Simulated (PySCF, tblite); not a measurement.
**C₅H₁₁FSeSi₂: geometry, infrared bands and NMR shifts**

What infrared bands and NMR shifts should C₅H₁₁FSeSi₂ (`F/C=C(\[SiH2][Se][SiH3])C1CC1`) show?

Computed with tblite 0.8.0 and PySCF 2.14.0, with density-fitted response routines of our own, on a single molecule in the gas phase. Atoms count from 0, in the outputs and in this text.

**1. The starting structure**

20 atoms, charge 0, multiplicity 1; geometry from: force field or distance geometry start.

Bonds of the start (Å): F0–C1 1.37, C1–C2 1.31, C2–Si3 1.86, Si3–Se4 2.28, Se4–Si5 2.27, C2–C6 1.50, C6–C7 1.51, C7–C8 1.52, C8–C6 1.50, C1–H9 1.10, Si3–H10 1.46, Si3–H11 1.49, Si5–H12 1.44, Si5–H13 1.48, Si5–H14 1.49, C6–H15 1.09, C7–H16 1.11, C7–H17 1.11, C8–H18 1.10, C8–H19 1.12.

**2. Geometry optimisation with GFN2-xTB**

The job: settings as JSON, then the geometry in Å.

```
{"job": {"kind": "relax", "xc": "GFN2-xTB", "basis": "xTB"}, "charge": 0, "multiplicity": 1}
F      0.367000    -2.401100     1.181600
C     -0.668400    -1.516200     0.995600
C     -0.509400    -0.615000     0.057600
Si     1.033500    -0.557900    -0.987900
Se     2.920700    -0.670100     0.281400
Si     4.160800     1.223900     0.063100
C     -1.557500     0.413800    -0.252000
C     -2.799100    -0.193200    -0.853100
C     -2.841300     0.467200     0.517600
H     -1.558800    -1.579900     1.632600
H      1.027700     0.641300    -1.820500
H      0.919800    -1.720400    -1.909900
H      4.803000     1.226100    -1.221200
H      5.103100     1.263100     1.197900
H      3.319500     2.448500     0.179100
H     -1.159700     1.315400    -0.728800
H     -2.870000    -1.303200    -0.870600
H     -3.229400     0.386900    -1.702300
H     -3.084800    -0.265700     1.307500
H     -3.381800     1.447100     0.519500
```

Started as:

```
OMP_NUM_THREADS=1 python probes_run.py task.json out
```

One launch serves the whole session: the jobs run in the order shown.

**Question.** This job is followed by: GFN2-xTB harmonic vibrations, gas phase; GIAO PBE0/pcSseg-1 NMR shielding, non-relativistic, gas phase. What will the session give for the following? strongest single infrared mode (GFN2-xTB); zero-point energy (GFN2-xTB); ¹³C shifts against TMS (PBE0/pcSseg-1, means over atoms taken as alike); ¹H shifts against TMS (PBE0/pcSseg-1, means over atoms taken as alike); ¹⁹F shifts against CFCl3 (PBE0/pcSseg-1); ²⁹Si shifts against TMS (PBE0/pcSseg-1); ⁷⁷Se shifts against Me2Se (PBE0/pcSseg-1).

As calculated:

| quantity | value |
| --- | --- |
| strongest single infrared mode (GFN2-xTB) | 700 cm⁻¹, 530 km/mol |
| zero-point energy (GFN2-xTB) | 86.0 kcal/mol |
| ¹³C shifts against TMS (PBE0/pcSseg-1, means over atoms taken as alike) | 162.0, 123.5, 18.6, 10.1 ppm |
| ¹H shifts against TMS (PBE0/pcSseg-1, means over atoms taken as alike) | 6.72, 5.52, 4.77, 1.31, 1.10, 0.40 ppm |
| ¹⁹F shifts against CFCl3 (PBE0/pcSseg-1) | -120.9 ppm |
| ²⁹Si shifts against TMS (PBE0/pcSseg-1) | -33.3, -64.1 ppm |
| ⁷⁷Se shifts against Me2Se (PBE0/pcSseg-1) | -700 ppm |

The optimisation took 289 steps and gained 0.616 eV; among the close pairs (by a distance rule), C8–H19 changed most, from 1.119 to 1.079 Å. All 54 modes are real, so the xTB geometry is a minimum. The strongest single mode, at 700 cm⁻¹, is carried by H11, H10, Si3. GFN2-xTB is a fitted tight-binding method: band positions and strengths are rough. Its intensities can rank the bands wrongly. H9 (hydrogen on an alkene CH) lies farthest downfield among hydrogen, at 6.72 ppm; attached to an sp2 carbon and in the plane of the double bond. At PBE0/pcSseg-1: The widest tensor belongs to Se4: span 262 ppm, with a paramagnetic part of -549 ppm. Spin-orbit coupling is left out, which matters for shieldings and couplings at and beside the heavy atoms.

Wall time with 20 atoms in the input: PBE0/pcSseg-1 NMR shielding in PySCF, 1.8 min, on one thread of Intel Xeon at 2.7 GHz. The hosts were shared with other jobs.
